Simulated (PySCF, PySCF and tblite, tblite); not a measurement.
# C6H12O2: conformers and averaged spectra

Aim: find the conformers of C6H12O2 (`CC(C)[C@@H]1COCO1`), weigh them, and average their properties.

Programs: PySCF 2.14.0 with density-fitted response routines of our own, and tblite 0.8.0. All values are computed, except where a source is named. Atoms count from 0 throughout.

## (1) The starting structure

20 atoms, charge 0, multiplicity 1; geometry from: MMFF94s geometry.

Bonds of the start (Å): C0–C1 1.53, C0–H10 1.09, C0–H8 1.09, C0–H9 1.09, C1–C2 1.55, C1–C3 1.54, C1–H11 1.10, C2–H12 1.08, C2–H13 1.09, C2–H14 1.09, C3–C4 1.51, C3–H15 1.08, C3–O7 1.44, C4–H16 1.10, C4–H17 1.10, C4–O5 1.42, C6–H18 1.10, C6–H19 1.09, C6–O7 1.43, O5–C6 1.43.

## (2) GFN2-xTB relaxation, conformer 1

What the job is given:

```
{"job": {"xc": "GFN2-xTB", "basis": "xTB", "kind": "relax"}, "charge": 0, "multiplicity": 1}
C      1.657200     1.237600    -0.117700
C      0.726300     0.130300     0.380400
C      1.590800    -1.076200     0.833300
C     -0.302000    -0.294900    -0.686800
C     -1.325000     0.755500    -1.027900
O     -2.276300     0.685600     0.026600
C     -2.261000    -0.687200     0.408800
O     -1.121800    -1.348000    -0.151700
H      1.095900     2.155700    -0.318900
H      2.406900     1.484500     0.635000
H      2.159800     0.940700    -1.038500
H      0.202300     0.485500     1.284700
H      2.116900    -1.505500    -0.008000
H      2.322800    -0.771600     1.579300
H      0.958500    -1.848200     1.278300
H      0.214500    -0.666200    -1.559600
H     -0.931300     1.774600    -1.129900
H     -1.850000     0.490900    -1.961900
H     -2.219900    -0.757800     1.509400
H     -3.169800    -1.174500     0.062400
```

Launch:

```
$ OMP_NUM_THREADS=1 python ens_run.py task.json out
```

The driver reads the study from task.json and runs its stages one after another.

Standard output:

```text
step      E/eV     max force
  0    -737.43181    1.211
  1    -737.50014    0.502
  2    -737.51495    0.247
  3    -737.52200    0.218
  4    -737.52843    0.194
  5    -737.53238    0.145
  6    -737.53552    0.114
  7    -737.53780    0.136
  8    -737.53954    0.110
  9    -737.54081    0.081
 10    -737.54184    0.077
 11    -737.54281    0.084
 12    -737.54383    0.077
 13    -737.54489    0.087
 14    -737.54594    0.092
 15    -737.54696    0.073
 16    -737.54792    0.062
 17    -737.54870    0.056
 18    -737.54929    0.055
 19    -737.54976    0.048
 20    -737.55020    0.047
 21    -737.55066    0.055
 22    -737.55115    0.052
 23    -737.55168    0.057
 24    -737.55230    0.068
 25    -737.55302    0.073
 26    -737.55377    0.067
 27    -737.55443    0.060
 28    -737.55496    0.065
 29    -737.55536    0.048
 30    -737.55563    0.028
 31    -737.55563    0.028
 32    -737.55573    0.022
 33    -737.55587    0.020
 34    -737.55592    0.022
 35    -737.55606    0.023
 36    -737.55615    0.023
 37    -737.55627    0.022
 38    -737.55639    0.026
 39    -737.55653    0.028
 40    -737.55665    0.026
 41    -737.55677    0.023
 42    -737.55689    0.025
 43    -737.55701    0.029
 44    -737.55713    0.031
 45    -737.55723    0.028
 46    -737.55735    0.026
 47    -737.55747    0.028
 48    -737.55761    0.029
 49    -737.55775    0.027
 50    -737.55792    0.037
 51    -737.55813    0.047
 52    -737.55836    0.039
 53    -737.55857    0.034
 54    -737.55876    0.034
 55    -737.55895    0.037
 56    -737.55915    0.037
 57    -737.55932    0.026
 58    -737.55945    0.022
 59    -737.55956    0.023
 60    -737.55967    0.030
 61    -737.55978    0.027
 62    -737.55987    0.026
 63    -737.55995    0.025
 64    -737.56004    0.022
 65    -737.56014    0.024
 66    -737.56025    0.027
 67    -737.56035    0.027
 68    -737.56045    0.025
 69    -737.56053    0.023
 70    -737.56062    0.027
 71    -737.56071    0.024
 72    -737.56081    0.025
 73    -737.56092    0.023
 74    -737.56102    0.026
 75    -737.56113    0.030
 76    -737.56126    0.031
 77    -737.56141    0.034
 78    -737.56156    0.031
 79    -737.56169    0.032
 80    -737.56181    0.039
 81    -737.56196    0.038
 82    -737.56213    0.032
 83    -737.56228    0.030
 84    -737.56239    0.028
 85    -737.56248    0.022
 86    -737.56256    0.021
 87    -737.56266    0.019
 88    -737.56271    0.023
 89    -737.56276    0.018
 90    -737.56281    0.015
 91    -737.56285    0.017
 92    -737.56289    0.017
 93    -737.56295    0.025
 94    -737.56305    0.027
 95    -737.56318    0.027
 96    -737.56331    0.021
 97    -737.56341    0.022
 98    -737.56350    0.023
 99    -737.56359    0.024
100    -737.56372    0.026
101    -737.56384    0.032
102    -737.56393    0.022
103    -737.56399    0.020
104    -737.56405    0.016
105    -737.56410    0.016
106    -737.56421    0.022
107    -737.56433    0.022
108    -737.56446    0.027
109    -737.56459    0.027
110    -737.56471    0.021
111    -737.56481    0.023
112    -737.56486    0.028
113    -737.56493    0.016
114    -737.56498    0.014
115    -737.56503    0.013
116    -737.56507    0.013
117    -737.56510    0.015
118    -737.56513    0.015
119    -737.56518    0.014
120    -737.56523    0.019
121    -737.56531    0.018
122    -737.56542    0.023
123    -737.56555    0.029
124    -737.56572    0.031
125    -737.56594    0.040
126    -737.56618    0.039
127    -737.56638    0.025
128    -737.56651    0.024
129    -737.56659    0.022
130    -737.56667    0.022
131    -737.56674    0.022
132    -737.56682    0.031
133    -737.56692    0.027
134    -737.56718    0.032
135    -737.56735    0.034
136    -737.56767    0.041
137    -737.56795    0.046
138    -737.56828    0.057
139    -737.56852    0.090
140    -737.56913    0.065
141    -737.56974    0.057
142    -737.57031    0.074
143    -737.57065    0.031
144    -737.57095    0.064
145    -737.57131    0.054
146    -737.57169    0.031
147    -737.57188    0.031
148    -737.57200    0.022
149    -737.57209    0.044
150    -737.57220    0.031
151    -737.57230    0.018
152    -737.57242    0.020
153    -737.57252    0.026
154    -737.57263    0.028
155    -737.57273    0.028
156    -737.57284    0.027
157    -737.57298    0.032
158    -737.57316    0.040
159    -737.57332    0.050
160    -737.57338    0.069
161    -737.57367    0.038
162    -737.57388    0.024
163    -737.57429    0.030
164    -737.57448    0.036
165    -737.57468    0.032
166    -737.57502    0.032
167    -737.57530    0.055
168    -737.57557    0.044
169    -737.57578    0.050
170    -737.57598    0.064
171    -737.57614    0.033
172    -737.57632    0.039
173    -737.57663    0.042
174    -737.57680    0.032
175    -737.57698    0.043
176    -737.57712    0.044
177    -737.57731    0.033
178    -737.57749    0.031
179    -737.57758    0.026
180    -737.57764    0.021
181    -737.57770    0.016
182    -737.57775    0.013
183    -737.57779    0.014
184    -737.57782    0.011
185    -737.57785    0.015
186    -737.57788    0.009
187    -737.57790    0.010
188    -737.57791    0.009
189    -737.57791    0.007
190    -737.57792    0.005
191    -737.57793    0.006
192    -737.57794    0.007
193    -737.57795    0.006
194    -737.57796    0.005
195    -737.57797    0.005
196    -737.57798    0.005
197    -737.57798    0.005
198    -737.57799    0.006
199    -737.57800    0.004
200    -737.57800    0.005
201    -737.57801    0.005
202    -737.57801    0.004
203    -737.57801    0.003
```

Run time: 1.3 s. Hardware: 1 thread of Arm Neoverse V1, shared host.

The energy fell by 0.146 eV, and the atoms moved 0.57 Å (root mean square).

GFN2-xTB relaxation, conformer 2:

What the job is given:

```
{"job": {"xc": "GFN2-xTB", "basis": "xTB", "kind": "relax"}, "charge": 0, "multiplicity": 1}
C     -1.009000     1.324600     0.144100
C     -0.848900     0.183900    -0.862400
C     -1.978700    -0.828800    -0.691500
C      0.529600    -0.515900    -0.793600
C      0.948700    -1.062900     0.576100
O      1.637000     0.023100     1.176300
C      2.262500     0.698000     0.080300
O      1.573600     0.410000    -1.126100
H     -1.987500     1.805600     0.009900
H     -0.969900     0.975300     1.184800
H     -0.257200     2.096100    -0.000500
H     -0.932300     0.620900    -1.852000
H     -1.900700    -1.637300    -1.412100
H     -2.004200    -1.265300     0.304600
H     -2.957700    -0.329700    -0.862300
H      0.536900    -1.328800    -1.515200
H      0.129800    -1.397700     1.206900
H      1.661200    -1.892000     0.454600
H      2.259000     1.776700     0.270400
H      3.302700     0.354800    -0.004900
```

Standard output:

```text
step      E/eV     max force
  0    -737.44456    1.061
  1    -737.49313    0.481
  2    -737.50688    0.274
  3    -737.51302    0.227
  4    -737.51832    0.168
  5    -737.52083    0.148
  6    -737.52316    0.116
  7    -737.52495    0.134
  8    -737.52631    0.086
  9    -737.52721    0.074
 10    -737.52804    0.068
 11    -737.52905    0.096
 12    -737.53032    0.104
 13    -737.53173    0.085
 14    -737.53324    0.102
 15    -737.53480    0.103
 16    -737.53618    0.080
 17    -737.53715    0.060
 18    -737.53778    0.049
 19    -737.53826    0.055
 20    -737.53869    0.062
 21    -737.53906    0.050
 22    -737.53940    0.039
 23    -737.53940    0.039
 24    -737.53957    0.033
 25    -737.53999    0.032
 26    -737.54011    0.036
 27    -737.54064    0.052
 28    -737.54103    0.055
 29    -737.54155    0.056
 30    -737.54205    0.054
 31    -737.54265    0.050
 32    -737.54320    0.051
 33    -737.54364    0.058
 34    -737.54403    0.053
 35    -737.54450    0.048
 36    -737.54507    0.055
 37    -737.54564    0.071
 38    -737.54617    0.069
 39    -737.54671    0.061
 40    -737.54732    0.062
 41    -737.54796    0.057
 42    -737.54851    0.056
 43    -737.54904    0.057
 44    -737.54972    0.076
 45    -737.55057    0.082
 46    -737.55137    0.069
 47    -737.55192    0.056
 48    -737.55234    0.051
 49    -737.55285    0.070
 50    -737.55359    0.075
 51    -737.55436    0.073
 52    -737.55491    0.062
 53    -737.55527    0.071
 54    -737.55573    0.059
 55    -737.55626    0.040
 56    -737.55651    0.027
 57    -737.55671    0.022
 58    -737.55682    0.025
 59    -737.55695    0.027
 60    -737.55709    0.024
 61    -737.55726    0.028
 62    -737.55745    0.032
 63    -737.55769    0.034
 64    -737.55799    0.045
 65    -737.55830    0.048
 66    -737.55860    0.043
 67    -737.55888    0.037
 68    -737.55915    0.029
 69    -737.55938    0.026
 70    -737.55953    0.021
 71    -737.55962    0.019
 72    -737.55970    0.017
 73    -737.55975    0.034
 74    -737.55980    0.015
 75    -737.55985    0.013
 76    -737.55992    0.013
 77    -737.55995    0.014
 78    -737.56001    0.016
 79    -737.56006    0.016
 80    -737.56011    0.014
 81    -737.56016    0.016
 82    -737.56021    0.016
 83    -737.56025    0.012
 84    -737.56029    0.013
 85    -737.56032    0.014
 86    -737.56035    0.014
 87    -737.56038    0.013
 88    -737.56042    0.012
 89    -737.56045    0.011
 90    -737.56048    0.012
 91    -737.56051    0.011
 92    -737.56054    0.011
 93    -737.56057    0.011
 94    -737.56060    0.010
 95    -737.56062    0.011
 96    -737.56064    0.010
 97    -737.56065    0.008
 98    -737.56067    0.009
 99    -737.56069    0.012
100    -737.56071    0.015
101    -737.56075    0.015
102    -737.56079    0.013
103    -737.56084    0.014
104    -737.56089    0.021
105    -737.56094    0.023
106    -737.56099    0.019
107    -737.56104    0.018
108    -737.56107    0.013
109    -737.56109    0.012
110    -737.56111    0.009
111    -737.56112    0.008
112    -737.56113    0.006
113    -737.56114    0.009
114    -737.56114    0.007
115    -737.56114    0.004
116    -737.56115    0.005
117    -737.56115    0.006
118    -737.56116    0.007
119    -737.56117    0.006
120    -737.56117    0.005
121    -737.56118    0.005
122    -737.56118    0.005
123    -737.56118    0.004
```

It took 0.77 s on 1 thread of Arm Neoverse V1, shared host.

The energy fell by 0.117 eV, and the atoms moved 0.27 Å (root mean square).

## (3) GFN2-xTB relaxation, conformer 3

What the job is given:

```
{"job": {"xc": "GFN2-xTB", "basis": "xTB", "kind": "relax"}, "charge": 0, "multiplicity": 1}
C     -1.829000    -0.920500    -0.949900
C     -1.018800    -0.255100     0.154300
C     -1.111800     1.258200     0.035700
C      0.432200    -0.795600     0.141000
C      1.330100    -0.256100     1.247000
O      1.928500     0.895200     0.652300
C      2.039000     0.569300    -0.732600
O      1.108200    -0.453600    -1.063500
H     -2.880400    -0.606600    -0.892300
H     -1.462800    -0.652300    -1.937000
H     -1.816900    -2.010500    -0.859200
H     -1.470800    -0.545800     1.124900
H     -0.608400     1.771800     0.861000
H     -0.700100     1.616200    -0.918100
H     -2.173200     1.585300     0.072000
H      0.387300    -1.895000     0.236800
H      0.809100     0.008900     2.167100
H      2.130900    -0.968800     1.479200
H      1.846900     1.460100    -1.328000
H      3.054900     0.205700    -0.933100
```

Standard output:

```text
step      E/eV     max force
  0    -737.44226    0.919
  1    -737.49352    0.421
  2    -737.50650    0.269
  3    -737.51434    0.217
  4    -737.52005    0.190
  5    -737.52393    0.169
  6    -737.52756    0.149
  7    -737.53047    0.164
  8    -737.53251    0.111
  9    -737.53394    0.108
 10    -737.53524    0.100
 11    -737.53668    0.113
 12    -737.53828    0.113
 13    -737.53994    0.086
 14    -737.54157    0.096
 15    -737.54300    0.078
 16    -737.54405    0.063
 17    -737.54475    0.056
 18    -737.54529    0.052
 19    -737.54577    0.048
 20    -737.54623    0.049
 21    -737.54668    0.048
 22    -737.54716    0.057
 23    -737.54774    0.073
 24    -737.54839    0.069
 25    -737.54907    0.066
 26    -737.54977    0.079
 27    -737.55055    0.086
 28    -737.55143    0.076
 29    -737.55236    0.072
 30    -737.55319    0.056
 31    -737.55394    0.057
 32    -737.55461    0.057
 33    -737.55522    0.054
 34    -737.55577    0.056
 35    -737.55633    0.054
 36    -737.55689    0.057
 37    -737.55740    0.048
 38    -737.55779    0.048
 39    -737.55812    0.051
 40    -737.55846    0.049
 41    -737.55884    0.041
 42    -737.55919    0.036
 43    -737.55919    0.036
 44    -737.55932    0.029
 45    -737.55952    0.028
 46    -737.55960    0.026
 47    -737.55978    0.023
 48    -737.55988    0.020
 49    -737.55997    0.021
 50    -737.56005    0.023
 51    -737.56016    0.020
 52    -737.56026    0.020
 53    -737.56036    0.019
 54    -737.56046    0.023
 55    -737.56057    0.029
 56    -737.56068    0.026
 57    -737.56079    0.020
 58    -737.56089    0.024
 59    -737.56099    0.023
 60    -737.56107    0.022
 61    -737.56113    0.018
 62    -737.56119    0.016
 63    -737.56124    0.019
 64    -737.56130    0.021
 65    -737.56136    0.023
 66    -737.56142    0.019
 67    -737.56149    0.025
 68    -737.56156    0.026
 69    -737.56165    0.023
 70    -737.56175    0.024
 71    -737.56187    0.024
 72    -737.56199    0.027
 73    -737.56211    0.024
 74    -737.56220    0.022
 75    -737.56227    0.018
 76    -737.56232    0.016
 77    -737.56237    0.019
 78    -737.56243    0.019
 79    -737.56249    0.021
 80    -737.56256    0.020
 81    -737.56264    0.023
 82    -737.56270    0.026
 83    -737.56277    0.025
 84    -737.56285    0.022
 85    -737.56292    0.022
 86    -737.56298    0.020
 87    -737.56301    0.015
 88    -737.56304    0.012
 89    -737.56306    0.011
 90    -737.56307    0.007
 91    -737.56308    0.006
 92    -737.56308    0.006
 93    -737.56309    0.008
 94    -737.56310    0.011
 95    -737.56312    0.011
 96    -737.56313    0.009
 97    -737.56315    0.010
 98    -737.56316    0.010
 99    -737.56318    0.008
100    -737.56319    0.007
101    -737.56320    0.008
102    -737.56321    0.009
103    -737.56323    0.012
104    -737.56325    0.013
105    -737.56327    0.012
106    -737.56330    0.012
107    -737.56332    0.015
108    -737.56335    0.013
109    -737.56337    0.009
110    -737.56337    0.006
111    -737.56338    0.005
112    -737.56338    0.003
```

It took 0.69 s on 1 thread of Arm Neoverse V1, shared host.

Relaxing gained 0.121 eV and moved the atoms by 0.19 Å on average (rms).

**GFN2-xTB relaxation, conformer 4**

What the job is given:

```
{"job": {"xc": "GFN2-xTB", "basis": "xTB", "kind": "relax"}, "charge": 0, "multiplicity": 1}
C     -1.544000    -0.380800    -1.050000
C     -1.004400    -0.426300     0.368100
C     -1.695000     0.597800     1.260700
C      0.524700    -0.267700     0.438600
C      1.109000     1.014800    -0.073000
O      2.480500     0.684900    -0.284500
C      2.468100    -0.698300    -0.636000
O      1.191100    -1.263400    -0.343100
H     -1.418800     0.607700    -1.498500
H     -1.066900    -1.116200    -1.688700
H     -2.628200    -0.603600    -1.052100
H     -1.244600    -1.432900     0.767300
H     -2.789200     0.420400     1.288100
H     -1.334000     0.548600     2.285500
H     -1.547500     1.629000     0.891900
H      0.856800    -0.431000     1.494100
H      0.698900     1.316200    -1.046300
H      1.020200     1.845300     0.620200
H      2.677400    -0.808800    -1.694200
H      3.240900    -1.225100    -0.051100
```

Standard output:

```text
step      E/eV     max force
  0    -737.40397    1.259
  1    -737.47363    0.392
  2    -737.48378    0.250
  3    -737.49190    0.218
  4    -737.49813    0.224
  5    -737.50180    0.127
  6    -737.50349    0.122
  7    -737.50473    0.122
  8    -737.50605    0.110
  9    -737.50739    0.085
 10    -737.50854    0.091
 11    -737.50952    0.104
 12    -737.51045    0.092
 13    -737.51125    0.077
 14    -737.51190    0.067
 15    -737.51253    0.070
 16    -737.51332    0.078
 17    -737.51432    0.109
 18    -737.51531    0.091
 19    -737.51609    0.065
 20    -737.51672    0.065
 21    -737.51738    0.072
 22    -737.51811    0.083
 23    -737.51879    0.069
 24    -737.51937    0.051
 25    -737.51988    0.051
 26    -737.52031    0.054
 27    -737.52064    0.037
 28    -737.52064    0.037
 29    -737.52076    0.034
 30    -737.52102    0.026
 31    -737.52110    0.029
 32    -737.52132    0.024
 33    -737.52142    0.022
 34    -737.52151    0.022
 35    -737.52159    0.022
 36    -737.52167    0.019
 37    -737.52175    0.024
 38    -737.52182    0.024
 39    -737.52190    0.020
 40    -737.52197    0.023
 41    -737.52204    0.019
 42    -737.52209    0.017
 43    -737.52213    0.017
 44    -737.52217    0.017
 45    -737.52221    0.022
 46    -737.52226    0.020
 47    -737.52229    0.012
 48    -737.52232    0.012
 49    -737.52234    0.016
 50    -737.52238    0.017
 51    -737.52243    0.017
 52    -737.52249    0.018
 53    -737.52255    0.016
 54    -737.52261    0.018
 55    -737.52267    0.018
 56    -737.52272    0.016
 57    -737.52276    0.014
 58    -737.52279    0.012
 59    -737.52281    0.012
 60    -737.52284    0.011
 61    -737.52286    0.012
 62    -737.52289    0.010
 63    -737.52291    0.011
 64    -737.52293    0.010
 65    -737.52294    0.008
 66    -737.52296    0.008
 67    -737.52298    0.012
 68    -737.52300    0.014
 69    -737.52302    0.011
 70    -737.52303    0.010
 71    -737.52305    0.009
 72    -737.52307    0.012
 73    -737.52311    0.019
 74    -737.52316    0.018
 75    -737.52322    0.017
 76    -737.52327    0.019
 77    -737.52333    0.020
 78    -737.52341    0.022
 79    -737.52351    0.024
 80    -737.52361    0.025
 81    -737.52371    0.029
 82    -737.52385    0.031
 83    -737.52406    0.040
 84    -737.52436    0.045
 85    -737.52473    0.052
 86    -737.52410    0.166
 87    -737.52551    0.058
 88    -737.52596    0.056
 89    -737.52499    0.201
 90    -737.52757    0.072
 91    -737.52813    0.045
 92    -737.52820    0.094
 93    -737.52887    0.034
 94    -737.52909    0.032
 95    -737.52997    0.039
 96    -737.53024    0.043
 97    -737.53060    0.045
 98    -737.53083    0.041
 99    -737.53115    0.033
100    -737.53145    0.034
101    -737.53176    0.031
102    -737.53199    0.029
103    -737.53216    0.027
104    -737.53232    0.028
105    -737.53253    0.028
106    -737.53281    0.028
107    -737.53312    0.034
108    -737.53346    0.055
109    -737.53384    0.068
110    -737.53433    0.071
111    -737.53486    0.064
112    -737.53534    0.058
113    -737.53581    0.048
114    -737.53638    0.052
115    -737.53709    0.055
116    -737.53779    0.065
117    -737.53624    0.171
118    -737.53861    0.050
119    -737.53892    0.039
120    -737.53970    0.051
121    -737.53995    0.046
122    -737.54058    0.042
123    -737.54085    0.037
124    -737.54122    0.038
125    -737.54146    0.033
126    -737.54174    0.049
127    -737.54196    0.035
128    -737.54227    0.049
129    -737.54267    0.050
130    -737.54304    0.042
131    -737.54336    0.046
132    -737.54366    0.042
133    -737.54385    0.033
134    -737.54402    0.027
135    -737.54420    0.027
136    -737.54440    0.025
137    -737.54459    0.023
138    -737.54479    0.027
139    -737.54501    0.031
140    -737.54529    0.033
141    -737.54560    0.044
142    -737.54592    0.041
143    -737.54627    0.040
144    -737.54666    0.041
145    -737.54709    0.047
146    -737.54752    0.056
147    -737.54794    0.054
148    -737.54834    0.042
149    -737.54876    0.045
150    -737.54911    0.044
151    -737.54949    0.049
152    -737.54984    0.043
153    -737.55024    0.038
154    -737.55057    0.038
155    -737.55084    0.034
156    -737.55105    0.033
157    -737.55122    0.026
158    -737.55137    0.025
159    -737.55146    0.024
160    -737.55154    0.024
161    -737.55160    0.018
162    -737.55165    0.015
163    -737.55168    0.014
164    -737.55170    0.011
165    -737.55171    0.006
166    -737.55172    0.006
167    -737.55172    0.007
168    -737.55173    0.005
169    -737.55173    0.003
```

Run time: 1.1 s. Hardware: 1 thread of Arm Neoverse V1, shared host.

Gain 0.148 eV; displacement 0.38 Å root mean square.

(Part 1 of 4 ends here.)
